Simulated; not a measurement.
# Se: one candidate of a structure search, part 2 of 4

Where does this trial cell of Se go when cell and atoms are let free?

DFT PBE, scalar-relativistic, plane waves, PAW. Earlier steps stand in the parts before.

## Step 4: Coarse relaxation, continued

The last step of the unfinished run is taken as the new start.

The input, input.yaml:

```yaml
crystal:
  lattice:
    - [4.0444861049, 2.567e-07, 0.0]
    - [-2.0222432748, 3.5026275837, 0.0]
    - [0.0, 0.0, 29.61874368]
  atoms:
    - { symbol: Se, position: [1.0, 0.0, 0.2149335499] }
    - { symbol: Se, position: [0.0, 1.0, 0.3590273238] }
    - { symbol: Se, position: [1.0, 0.0, 0.2869804368] }
  periodic: [true, true, false]
basis:
  ecutwfc: 420
kpoints:
  mp_grid: { grid: [6, 6, 1] }
hamiltonian:
  xc: pbe
scf:
  occupations: { method: gaussian, width: 0.1 }
  lower_state_search: "off"
output:
  forces: true
  stress: true
  eigenvalues: true
relax:
  adjacent_minimum: "off"
  f_tol: 0.04
  max_steps: 70
  cell: { stress_2d_tol: 0.16 }
```

The run is started by

```console
> dft run input.yaml --threads 1 --pin off --max-ram 2048MiB --backend cpu --events-out ev --progress --plain --runs-dir out
```

Log:

```text
Warning: crystal.periodic: the lattice vector that does not repeat stood 0.000° off the slab's normal, 29.619 Å along it as the deck builds it. The run solves the slab on a vector along the normal, 32.336 Å long, with every atom where it was (on the deck's vector they left 25.35 Å outside them, and the widest stretch free of ions among them is 2.13 Å). A fractional position that the run reports is one of the run's cell, which starts as this one, and not of the deck's: it goes into a deck with that cell's vectors. The slab on that cell runs as it stands in a deck that lists each atom with its symbol and moment, types crystal.periodic and leaves out crystal.checkpoint, crystal.saddle_side, crystal.structure_sha256, crystal.space_group, crystal.setting, crystal.reduce_to_primitive, crystal.supercell, crystal.defects and each atom's wyckoff. Where those keys changed the vectors of the plane, lay the indices of each lattice_plane and lattice_line anew on these rows. Along the normal they count this vector already. An outside_sphere can name other atoms there (type this run's as sites). In the order of the run's atom list the slab is: crystal.lattice: [[4.0444861049, 2.567e-7, 0.0], [-2.0222432748, 3.5026275837, 0.0], [0.0, -0.0, 32.33575311005595]]; position: [0.9999999999999999, 1.3234889800848443e-23, 0.19687377315918575]; position: [1.1102230246251565e-16, 1.0000000000000002, 0.32886007762230113]; position: [0.9999999999999999, 1.3234889800848443e-23, 0.2628669253449447];
Warning: RAYON_NUM_THREADS=1 ignored (pool sized by the plan → 1); use --threads N
crystal.periodic: the lattice vector that does not repeat stood 0.000° off the slab's normal, 29.619 Å along it as the deck builds it. The run solves the slab on a vector along the normal, 32.336 Å long, with every atom where it was (on the deck's vector they left 25.35 Å outside them, and the widest stretch free of ions among them is 2.13 Å). A fractional position that the run reports is one of the run's cell, which starts as this one, and not of the deck's: it goes into a deck with that cell's vectors. The slab on that cell runs as it stands in a deck that lists each atom with its symbol and moment, types crystal.periodic and leaves out crystal.checkpoint, crystal.saddle_side, crystal.structure_sha256, crystal.space_group, crystal.setting, crystal.reduce_to_primitive, crystal.supercell, crystal.defects and each atom's wyckoff. Where those keys changed the vectors of the plane, lay the indices of each lattice_plane and lattice_line anew on these rows. Along the normal they count this vector already. An outside_sphere can name other atoms there (type this run's as sites). In the order of the run's atom list the slab is: crystal.lattice: [[4.0444861049, 2.567e-7, 0.0], [-2.0222432748, 3.5026275837, 0.0], [0.0, -0.0, 32.33575311005595]]; position: [0.9999999999999999, 1.3234889800848443e-23, 0.19687377315918575]; position: [1.1102230246251565e-16, 1.0000000000000002, 0.32886007762230113]; position: [0.9999999999999999, 1.3234889800848443e-23, 0.2628669253449447];
Engine: dft, aarch64-unknown-linux-gnu
Pseudopotentials: kind: paw
Pseudopotential: Se, paw, valence charge 16, recommended cutoff 420 eV (normal), Se.paw
Functional definition: PBE
  parameter kappa = 0.804
  parameter beta = 0.06672455060314922
  exchange = pbe_x(kappa = kappa, mu = beta*pi^2/3)
  correlation = pbe_c(beta = beta)
Crystal: 3 atoms, lattice volume = 458.079 Å³
Basis set: ecut = 420 eV, 8989 PW (Γ), exchange–correlation on 60×60×450 points (8 copies of the dense FFT grid, shifted against one another)
Bands: 29, of which v1, the nominal top of the filled ones, is band 24 counted from 1 (23 counted from 0)
Symmetry: 24 space group operations
Space group: P6/mmm (ITA 191), of the structure as read, at distance tolerance 7.7e-5 Å
k-points: 7 of 36
Non-local potential: Se, projectors of the file, l = 0: 2, l = 1: 2, l = 2: 3, l = 3: 1
PAW form: soft (Blöchl's): semilocal exchange-correlation on the pseudo side does not see the compensation charge
PAW one-centre angular grid: Se, 590 points (default); XC on 64 Gauss nodes
Initial density: superposition of atomic densities (neutral atoms: chi_scale 0, normalization atom), corrected by the library's trained network
Initial wavefunctions: pseudopotential atomic-orbital guess
Functional: x = pbe(κ = 0.804, μ = 0.2195149727645171), c = pbe(β = 0.06672455060314922)
SCF iter   1: F=—  HF=-16404.148063 eV  |F-HF|=—  |Δ(HF+E_count)|=         —  Δρ=3.22e-3  dr2=9.40e-2  ethr=1.77e-3  ⟨swp⟩=8.6  Hψ=1001  notcnv=0
preconditioner: auto → LDOS  [metal: Δε(μ)=0.097 eV  Ē_g=8.537 eV  σ=0.100 eV  W_gap=0.47  n_scr=48 (ndim 8)  ℏωp=6.9 eV  f_vac=0.756  D(μ)=3.98/eV (n_scr^D=12)  β→1.0]
SCF iter   2: F=—  HF=-16404.147382 eV  |F-HF|=—  |Δ(HF+E_count)|=   6.81e-4  Δρ=1.93e-3  dr2=1.75e-2  ethr=1.96e-4  ⟨swp⟩=2.9  Hψ=363  notcnv=0  defer=2
SCF iter   3: F=—  HF=-16404.143994 eV  |F-HF|=—  |Δ(HF+E_count)|=   3.39e-3  Δρ=6.01e-4  dr2=7.97e-3  ethr=3.65e-5  ⟨swp⟩=2.1  Hψ=294  notcnv=0  defer=2
SCF iter   4: F=—  HF=-16404.143179 eV  |F-HF|=—  |Δ(HF+E_count)|=   8.15e-4  Δρ=4.06e-4  dr2=1.98e-3  ethr=1.66e-5  ⟨swp⟩=2.0  Hψ=241  notcnv=0  defer=2
SCF iter   5: F=—  HF=-16404.142861 eV  |F-HF|=—  |Δ(HF+E_count)|=   3.19e-4  Δρ=9.58e-5  dr2=2.15e-4  ethr=4.12e-6  ⟨swp⟩=2.0  Hψ=243  notcnv=0  defer=2
SCF iter   6: F=—  HF=-16404.142837 eV  |F-HF|=—  |Δ(HF+E_count)|=   2.41e-5  Δρ=1.92e-5  dr2=6.92e-6  ethr=4.49e-7  ⟨swp⟩=2.0  Hψ=255  notcnv=0  defer=2
SCF iter   7: F=—  HF=-16404.142801 eV  |F-HF|=—  |Δ(HF+E_count)|=   3.62e-5  Δρ=5.28e-6  dr2=2.19e-7  ethr=1.44e-8  ⟨swp⟩=2.4  Hψ=379  notcnv=0  defer=2
iter 8 did not close the SCF: its close was put off until two iterations running show no level that it waits for move by more than its bar (scf_convergence_deferred on its scf_iter line)
SCF iter   8: F=-16404.142801 eV  HF=-16404.142801 eV  |F-HF|=3.22e-8  |Δ(HF+E_count)|=   3.19e-7  Δρ=1.49e-6  dr2=2.00e-8  ethr=2.08e-10  ⟨swp⟩=12.9  Hψ=1060  notcnv=0
iter 9 did not close the SCF: its close was put off until two iterations running show no level that it waits for move by more than its bar (scf_convergence_deferred on its scf_iter line)
SCF iter   9: F=-16404.142801 eV  HF=-16404.142801 eV  |F-HF|=6.19e-9  |Δ(HF+E_count)|=   3.24e-8  Δρ=3.63e-7  dr2=9.18e-10  ethr=4.17e-11  ⟨swp⟩=3.4  Hψ=810  notcnv=0
SCF iter  10: F=-16404.142801 eV  HF=-16404.142801 eV  |F-HF|=4.87e-9  |Δ(HF+E_count)|=   1.97e-9  Δρ=2.12e-7  dr2=3.09e-10  ethr=1.91e-12  ⟨swp⟩=2.4  Hψ=676  notcnv=0
SCF 1 converged in 10 iterations: F = -16404.142801 eV  dr2 = 3.09e-10
relax step   1: F+E_penalty+E_count = -16404.14280092 eV  Δ(F+E_penalty+E_count) = +0.000e0 eV  max|allowed force component| = 2.844e0 eV/Å  Δτ_max = 0.0000 Å  P = -1.533 N/m  Ω = 458.079 Å³  fix = [c, alpha, beta]  reactions: c -0.000 N/m  (10 SCF iters, dr2 threshold 1.00e-7 eV, accepted)
Crystal: 3 atoms, lattice volume = 437.416 Å³
Basis set: ecut = 420 eV, 8629 PW (Γ), exchange–correlation on 60×60×450 points (8 copies of the dense FFT grid, shifted against one another)
Initial density: handed on by an earlier stage of this run
Initial wavefunctions: those handed on with the density
iter 1 solved again at ethr=6.68e-5 eV; its pass at ethr=3.10e-3 eV (dr2=3.21e-2 eV) is discarded
SCF iter   1: F=—  HF=-16404.594194 eV  |F-HF|=—  |Δ(HF+E_count)|=         —  Δρ=3.27e-3  dr2=3.38e-2  ethr=6.68e-5  ⟨swp⟩=2.0  Hψ=1147  notcnv=0
preconditioner: auto → LDOS  [metal: Δε(μ)=0.093 eV  Ē_g=9.235 eV  σ=0.100 eV  W_gap=0.44  n_scr=48 (ndim 8)  ℏωp=7.5 eV  f_vac=0.744  D(μ)=6.95/eV (n_scr^D=16)  β→1.0]
SCF iter   2: F=—  HF=-16404.593347 eV  |F-HF|=—  |Δ(HF+E_count)|=   8.47e-4  Δρ=1.56e-3  dr2=1.60e-2  ethr=6.68e-5  ⟨swp⟩=2.0  Hψ=368  notcnv=0
SCF iter   3: F=—  HF=-16404.588539 eV  |F-HF|=—  |Δ(HF+E_count)|=   4.81e-3  Δρ=2.67e-4  dr2=3.29e-4  ethr=3.33e-5  ⟨swp⟩=3.0  Hψ=405  notcnv=0
SCF iter   4: F=—  HF=-16404.588558 eV  |F-HF|=—  |Δ(HF+E_count)|=   1.91e-5  Δρ=6.74e-5  dr2=2.39e-5  ethr=6.86e-7  ⟨swp⟩=3.1  Hψ=403  notcnv=0
SCF iter   5: F=—  HF=-16404.588542 eV  |F-HF|=—  |Δ(HF+E_count)|=   1.67e-5  Δρ=2.18e-5  dr2=2.98e-6  ethr=4.99e-8  ⟨swp⟩=2.1  Hψ=312  notcnv=0
SCF iter   6: F=—  HF=-16404.588542 eV  |F-HF|=—  |Δ(HF+E_count)|=   7.24e-7  Δρ=7.63e-6  dr2=6.40e-7  ethr=6.20e-9  ⟨swp⟩=2.0  Hψ=341  notcnv=0
SCF iter   7: F=-16404.588543 eV  HF=-16404.588542 eV  |F-HF|=5.78e-8  |Δ(HF+E_count)|=   1.68e-7  Δρ=2.83e-6  dr2=1.08e-7  ethr=6.25e-10  ⟨swp⟩=9.1  Hψ=961  notcnv=0
SCF 2 converged in 7 iterations: F = -16404.588543 eV  dr2 = 1.08e-7
relax step   2: F+E_penalty+E_count = -16404.58854256 eV  Δ(F+E_penalty+E_count) = -4.457e-1 eV  max|allowed force component| = 2.643e-1 eV/Å  Δτ_max = 0.1455 Å  P = -1.445 N/m  Ω = 437.416 Å³  energy of the carried Pulay correction = +1.971e-4 eV  fix = [c, alpha, beta]  reactions: c -0.000 N/m  (7 SCF iters, dr2 threshold 3.00e-7 eV, accepted)
Crystal: 3 atoms, lattice volume = 408.816 Å³
Basis set: ecut = 420 eV, 8005 PW (Γ), exchange–correlation on 60×60×450 points (8 copies of the dense FFT grid, shifted against one another)
iter 1 solved again at ethr=8.44e-5 eV; its pass at ethr=3.10e-3 eV (dr2=4.05e-2 eV) is discarded
SCF iter   1: F=—  HF=-16404.714323 eV  |F-HF|=—  |Δ(HF+E_count)|=         —  Δρ=2.22e-3  dr2=3.97e-2  ethr=8.44e-5  ⟨swp⟩=2.0  Hψ=1093  notcnv=0
preconditioner: auto → LDOS  [insulator: Δε(μ)=0.133 eV  Ē_g=9.322 eV  σ=0.100 eV  W_gap=0.63  n_scr=36 (ndim 8)  ℏωp=7.8 eV  f_vac=0.743  D(μ)=4.59/eV (n_scr^D=14)  ε∞_Penn≈1.7  β→1.0]
SCF iter   2: F=—  HF=-16404.709902 eV  |F-HF|=—  |Δ(HF+E_count)|=   4.42e-3  Δρ=1.66e-3  dr2=1.06e-2  ethr=8.27e-5  ⟨swp⟩=2.0  Hψ=290  notcnv=0
SCF iter   3: F=—  HF=-16404.707798 eV  |F-HF|=—  |Δ(HF+E_count)|=   2.10e-3  Δρ=3.45e-4  dr2=1.07e-3  ethr=2.21e-5  ⟨swp⟩=2.0  Hψ=323  notcnv=0
SCF iter   4: F=—  HF=-16404.707686 eV  |F-HF|=—  |Δ(HF+E_count)|=   1.12e-4  Δρ=7.14e-5  dr2=2.97e-5  ethr=2.23e-6  ⟨swp⟩=2.4  Hψ=368  notcnv=0
SCF iter   5: F=—  HF=-16404.707654 eV  |F-HF|=—  |Δ(HF+E_count)|=   3.20e-5  Δρ=2.34e-5  dr2=1.60e-6  ethr=6.18e-8  ⟨swp⟩=2.0  Hψ=372  notcnv=0
SCF iter   6: F=-16404.707659 eV  HF=-16404.707659 eV  |F-HF|=1.52e-7  |Δ(HF+E_count)|=   4.72e-6  Δρ=4.86e-6  dr2=1.62e-7  ethr=6.25e-10  ⟨swp⟩=11.1  Hψ=1053  notcnv=0
SCF 3 converged in 6 iterations: F = -16404.707659 eV  dr2 = 1.62e-7
relax step   3: F+E_penalty+E_count = -16404.70765932 eV  Δ(F+E_penalty+E_count) = -1.191e-1 eV  max|allowed force component| = 5.788e-1 eV/Å  Δτ_max = 0.0079 Å  P = -2.618 N/m  Ω = 408.816 Å³  energy of the carried Pulay correction = +4.856e-4 eV  fix = [c, alpha, beta]  reactions: c -0.000 N/m  (6 SCF iters, dr2 threshold 3.00e-7 eV, accepted)
[... from here on, the SCF cycles and remarks between the steps are left out ...]
relax step   4: F+E_penalty+E_count = -16404.97672774 eV  Δ(F+E_penalty+E_count) = -2.691e-1 eV  max|allowed force component| = 3.806e-1 eV/Å  Δτ_max = 0.0500 Å  P = -3.430 N/m  Ω = 369.316 Å³  energy of the carried Pulay correction = +9.169e-4 eV  fix = [c, alpha, beta]  reactions: c -0.000 N/m  (7 SCF iters, dr2 threshold 3.00e-7 eV, accepted)
relax step   5: F+E_penalty+E_count = -16405.29010005 eV  Δ(F+E_penalty+E_count) = -3.134e-1 eV  max|allowed force component| = 5.556e-1 eV/Å  Δτ_max = 0.0399 Å  P = -3.803 N/m  Ω = 330.259 Å³  energy of the carried Pulay correction = +1.386e-3 eV  fix = [c, alpha, beta]  reactions: c -0.000 N/m  (7 SCF iters, dr2 threshold 3.00e-7 eV, accepted)
relax step   6: F+E_penalty+E_count = -16405.62955554 eV  Δ(F+E_penalty+E_count) = -3.395e-1 eV  max|allowed force component| = 9.628e-1 eV/Å  Δτ_max = 0.0488 Å  P = -3.504 N/m  Ω = 293.373 Å³  energy of the carried Pulay correction = +1.874e-3 eV  fix = [c, alpha, beta]  reactions: c -0.000 N/m  (8 SCF iters, dr2 threshold 3.00e-7 eV, accepted)
relax step   7: F+E_penalty+E_count = -16405.83903137 eV  Δ(F+E_penalty+E_count) = -2.095e-1 eV  max|allowed force component| = 9.186e-1 eV/Å  Δτ_max = 0.0742 Å  P = -0.651 N/m  Ω = 258.797 Å³  energy of the carried Pulay correction = +2.376e-3 eV  fix = [c, alpha, beta]  reactions: c -0.000 N/m  (7 SCF iters, dr2 threshold 3.00e-7 eV, accepted)
relax step   8: F+E_penalty+E_count = -16405.92084550 eV  Δ(F+E_penalty+E_count) = -8.181e-2 eV  max|allowed force component| = 3.432e-1 eV/Å  Δτ_max = 0.2000 Å  P = +1.889 N/m  Ω = 246.765 Å³  energy of the carried Pulay correction = +2.562e-3 eV  fix = [c, alpha, beta]  reactions: c +0.000 N/m  (7 SCF iters, dr2 threshold 3.00e-7 eV, accepted)
relax step   9: F+E_penalty+E_count = -16405.95888623 eV  Δ(F+E_penalty+E_count) = -3.804e-2 eV  max|allowed force component| = 1.827e-1 eV/Å  Δτ_max = 0.0495 Å  P = -1.241 N/m  Ω = 258.189 Å³  energy of the carried Pulay correction = +2.385e-3 eV  fix = [c, alpha, beta]  reactions: c -0.000 N/m  (7 SCF iters, dr2 threshold 3.00e-7 eV, accepted)
relax step  10: F+E_penalty+E_count = -16405.96887099 eV  Δ(F+E_penalty+E_count) = -9.985e-3 eV  max|allowed force component| = 3.388e-2 eV/Å  Δτ_max = 0.0338 Å  P = +0.333 N/m  Ω = 253.039 Å³  energy of the carried Pulay correction = +2.464e-3 eV  fix = [c, alpha, beta]  reactions: c +0.000 N/m  (5 SCF iters, dr2 threshold 3.00e-7 eV, accepted)
relax step  11: F+E_penalty+E_count = -16405.96934764 eV  Δ(F+E_penalty+E_count) = -4.767e-4 eV  max|allowed force component| = 5.047e-3 eV/Å  Δτ_max = 0.0045 Å  P = -0.010 N/m  Ω = 254.068 Å³  energy of the carried Pulay correction = +2.448e-3 eV  fix = [c, alpha, beta]  reactions: c -0.000 N/m  (4 SCF iters, dr2 threshold 1.37e-7 eV, accepted)
Basis set: ecut = 420 eV, 4801 PW (Γ), exchange–correlation on 48×48×450 points (8 copies of the dense FFT grid, shifted against one another)
Initial wavefunctions: pseudopotential atomic-orbital guess (no wavefunctions were taken with the density)
iter 1 solved again at ethr=3.86e-7 eV; its pass at ethr=3.10e-3 eV (dr2=1.85e-4 eV) is discarded
SCF iter   1: F=—  HF=-16405.967970 eV  |F-HF|=—  |Δ(HF+E_count)|=         —  Δρ=4.87e-5  dr2=6.47e-7  ethr=3.86e-7  ⟨swp⟩=5.1  Hψ=1735  notcnv=0
preconditioner: auto → LDOS  [insulator: Δε(μ)=0.321 eV  Ē_g=9.632 eV  σ=0.100 eV  W_gap=0.98  n_scr=20 (ndim 8)  ℏωp=9.9 eV  f_vac=0.720  D(μ)=0.20/eV (n_scr^D=2)  ε∞_Penn≈2.1  β→1.0]
SCF iter   2: F=—  HF=-16405.967951 eV  |F-HF|=—  |Δ(HF+E_count)|=   1.93e-5  Δρ=9.62e-6  dr2=2.08e-7  ethr=1.35e-9  ⟨swp⟩=4.0  Hψ=567  notcnv=0
SCF iter   3: F=—  HF=-16405.967950 eV  |F-HF|=—  |Δ(HF+E_count)|=   1.31e-6  Δρ=3.68e-6  dr2=1.63e-8  ethr=4.32e-10  ⟨swp⟩=3.0  Hψ=538  notcnv=0
SCF iter   4: F=—  HF=-16405.967950 eV  |F-HF|=—  |Δ(HF+E_count)|=   1.01e-8  Δρ=6.62e-7  dr2=3.84e-10  ethr=3.40e-11  ⟨swp⟩=3.0  Hψ=417  notcnv=0
SCF iter   5: F=—  HF=-16405.967950 eV  |F-HF|=—  |Δ(HF+E_count)|=  7.64e-10  Δρ=1.39e-7  dr2=3.05e-10  ethr=1.00e-12  ⟨swp⟩=10.9  Hψ=1121  notcnv=0
SCF iter   6: F=-16405.967950 eV  HF=-16405.967950 eV  |F-HF|=2.00e-10  |Δ(HF+E_count)|=  1.09e-10  Δρ=2.43e-8  dr2=1.76e-12  ethr=1.00e-12  ⟨swp⟩=4.1  Hψ=800  notcnv=0
SCF 12 converged in 6 iterations: F = -16405.967950 eV  dr2 = 1.76e-12
relax step  12: F+E_penalty+E_count = -16405.96794967 eV  Δ(F+E_penalty+E_count) = +1.398e-3 eV  max|allowed force component| = 5.245e-3 eV/Å  Δτ_max = 0.0000 Å  P = -0.013 N/m  Ω = 254.068 Å³  fix = [c, alpha, beta]  reactions: c -0.000 N/m  stress off target by 1.27e-2 N/m on what of the cell is left free  SCF on the basis re-selected at this cell (its energy is not comparable with the rows above)  (6 SCF iters)
basis re-selected at this cell: Δ(F+E_penalty+E_count) = +1.398e-3 eV, ΔP = -0.003 N/m vs the last step (what re-selecting the basis moved, of the pressure what is left beyond the Pulay correction that the steps carried, after the strain that the cell walked since its last selection, with what the two solves' SCF thresholds leave and, on support functions, any second-order correction that the steps lacked; it is no measure of the basis error at this ecutwfc). The dense FFT grid was sized anew with the basis: this SCF ran on 24×24×225 points, the steps before it on 30×30×225, so part of this shift can come from that change (see relax.cell in the input reference). This SCF's stress stands 1.27e-2 N/m from its target on what of the cell is left free (relax.cell.stress_2d_tol is 1.60e-1 N/m) and its largest allowed force component is 5.24e-3 eV/Å (relax.f_tol is 4.00e-2 eV/Å): within both
SCF converged after 6 iterations
Free energy (F): -16405.967950 eV
Harris-Foulkes:  -16405.967950 eV  (|F-HF|=2.00e-10)
Internal energy: -16405.966939 eV  (E = F + TS)
E sigma→0 (E₀):  -16405.967444 eV
Entropy (-TS):   -0.001010 eV (-0.337 meV/atom)
Fermi energy:    -4.909669 eV
--- Per-component energies (eV) ---
  E_band       = -1797.988190
  E_kinetic    = 349.337810
  E_local      = -154363.461879  (includes V_loc(G=0)·N_el)
  E_nonlocal   = -1782.127526
  E_hartree    = 76819.290058
  E_xc         = -309.960255
  E_vxc        = -290.983940  (∫ρ·V_xc dr)
  E_paw        = -5736.814428  (= ΣΔE_a)
  E_vpaw       = 650.669217  (= ΣTr[D̂ρ^β])
  E_aug_tail   = -0.001758  (compensation charges beyond the density's cutoff)
  E_ewald      = 68617.771039
  E_smearing   = -0.001010  (= −TS)
  E_closure    = -0.000000  (closes the sum)
  Σ components = -16405.967950   (vs F -16405.967950, Δ=0.00e0)
--- Forces (eV/Å), atoms counted from 1 ---
  atom   1  Se     0.00000000    -0.00000000    -0.00524457
  atom   2  Se    -0.00000000     0.00000000     0.00524457
  atom   3  Se    -0.00000000    -0.00000000     0.00000000
  max |Σ_I F_I| component: 2.73e-28 eV/Å
--- 2D stress c σ (N/m, compression-positive) ---
       -0.012712      -0.000000       0.000000
       -0.000000      -0.012712       0.000000
        0.000000       0.000000      -0.000000
  P = ½ c Tr σ = -0.0127 N/m
--- Band table (eV; the first three rows and the last of 7) ---
  k-point 0: bands = ["-53.4797", "-53.4284", "-53.4284", "-53.2923", "-53.2923", "-53.1823", "-53.1823", "-53.1823", "-53.1823", "-53.0849", "-53.0849", "-53.0848", "-53.0848", "-53.0617", "-53.0607", "-20.8141", "-19.7240", "-18.5615", "-11.0621", "-8.0358", "-4.4525", "-2.8423", "-2.8423", "-2.0661", "-2.0661", "-1.3667 (-1.3667°)", "-1.3667 (-1.3667°)", "-0.5200", "-0.2048"]
  k-point 1: bands = ["-53.4782", "-53.4295", "-53.4287", "-53.2923", "-53.2894", "-53.1823", "-53.1823", "-53.1794", "-53.1794", "-53.0860", "-53.0859", "-53.0852", "-53.0851", "-53.0601", "-53.0591", "-20.3523", "-19.2578", "-18.0954", "-10.6276", "-7.5934", "-5.6312", "-4.7396", "-4.0086", "-3.8393", "-3.5527", "-2.7598", "-2.0228", "0.0681", "0.3729"]
  k-point 2: bands = ["-53.4753", "-53.4316", "-53.4293", "-53.2923", "-53.2836", "-53.1825", "-53.1825", "-53.1736", "-53.1736", "-53.0881", "-53.0880", "-53.0857", "-53.0856", "-53.0569", "-53.0559", "-19.1497", "-18.0371", "-16.8718", "-9.5450", "-9.5119", "-8.5593", "-7.5737", "-6.4394", "-4.6255", "-3.8159", "-3.0396", "-2.8905", "1.0939", "1.6686"]
  k-point 6: bands = ["-53.4730", "-53.4314", "-53.4314", "-53.2859", "-53.2859", "-53.1758", "-53.1758", "-53.1758", "-53.1758", "-53.0879", "-53.0879", "-53.0878", "-53.0878", "-53.0546", "-53.0536", "-17.8342", "-16.6853", "-15.5079", "-9.7378", "-9.7378", "-8.8355", "-8.8355", "-8.3994", "-7.8390", "-7.8390", "-5.2500", "-1.7392", "1.1626", "1.1626"]
  ° read free of the cell's end (the report's vacuum.weakly_bound_levels)
--- Relaxed structure (11 steps of the walk, 11 accepted, 1 SCFs on fresh bases) ---
  F+E_penalty+E_count = -16405.96794967 eV   max|allowed force component| = 5.245e-3 eV/Å   (the final SCF, on the basis selected at the relaxed cell)
  cell:  # Å, volume = 254.0676 Å³
    - [3.0120891522700286, 1.9119241622991689e-7, 2.580164679878024e-80]
    - [-1.5060447417125038, 2.6085456287331708, 1.728418313884714e-80]
    - [2.062847015776316e-79, 2.7866363346142226e-79, 32.33575311005595]
  atoms:
    - { symbol: Se, position: [0.9999999999999996, 2.5752977970082934e-18, 0.18179801923528807] }
    - { symbol: Se, position: [3.3306690738754696e-16, 1.0000000000000002, 0.34393583151566626] }
    - { symbol: Se, position: [0.9999999999999996, 2.6469779601696886e-23, 0.2628669253754771] }
```

It took 2.3 min on 1 thread of Arm Neoverse N1, shared host; peak memory 0.57 GiB.

Step by step:

| step | energy from step 1 (eV/cell) | largest force component (eV/Å) | area (Å²) |
| --- | --- | --- | --- |
| 1 | 0.0000 | 2.8440 | 14.166 |
| 2 | -0.4457 | 0.2643 | 13.527 |
| 3 | -0.5649 | 0.5788 | 12.643 |
| 4 | -0.8339 | 0.3806 | 11.421 |
| 5 | -1.1473 | 0.5556 | 10.213 |
| 6 | -1.4868 | 0.9628 | 9.073 |
| 7 | -1.6962 | 0.9186 | 8.003 |
| 8 | -1.7780 | 0.3432 | 7.631 |
| 9 | -1.8161 | 0.1827 | 7.985 |
| 10 | -1.8261 | 0.0339 | 7.825 |
| 11 | -1.8265 | 0.0050 | 7.857 |
| 12 | -1.8251 | 0.0052 | 7.857 |

Step 1 is the start. The plane-wave basis is chosen anew at step 12, where the geometry repeats and the energy can jump. The program itself set the box along c to 32.3 Å, to cut off the images.

|  | before | after |
| --- | --- | --- |
| a (Å) | 4.044 | 3.012 |
| b (Å) | 4.044 | 3.012 |
| γ (°) | 120.0 | 120.0 |
| area (Å²/atom) | 4.72 | 2.62 |
| thickness between outermost nuclei (Å) | 4.27 | 5.24 |
| shortest distance (Å) | 2.134 | 2.621 |
| layer group | p6/mmm (No. 80) | p6/mmm (No. 80) |

[end of part 2 of 4]
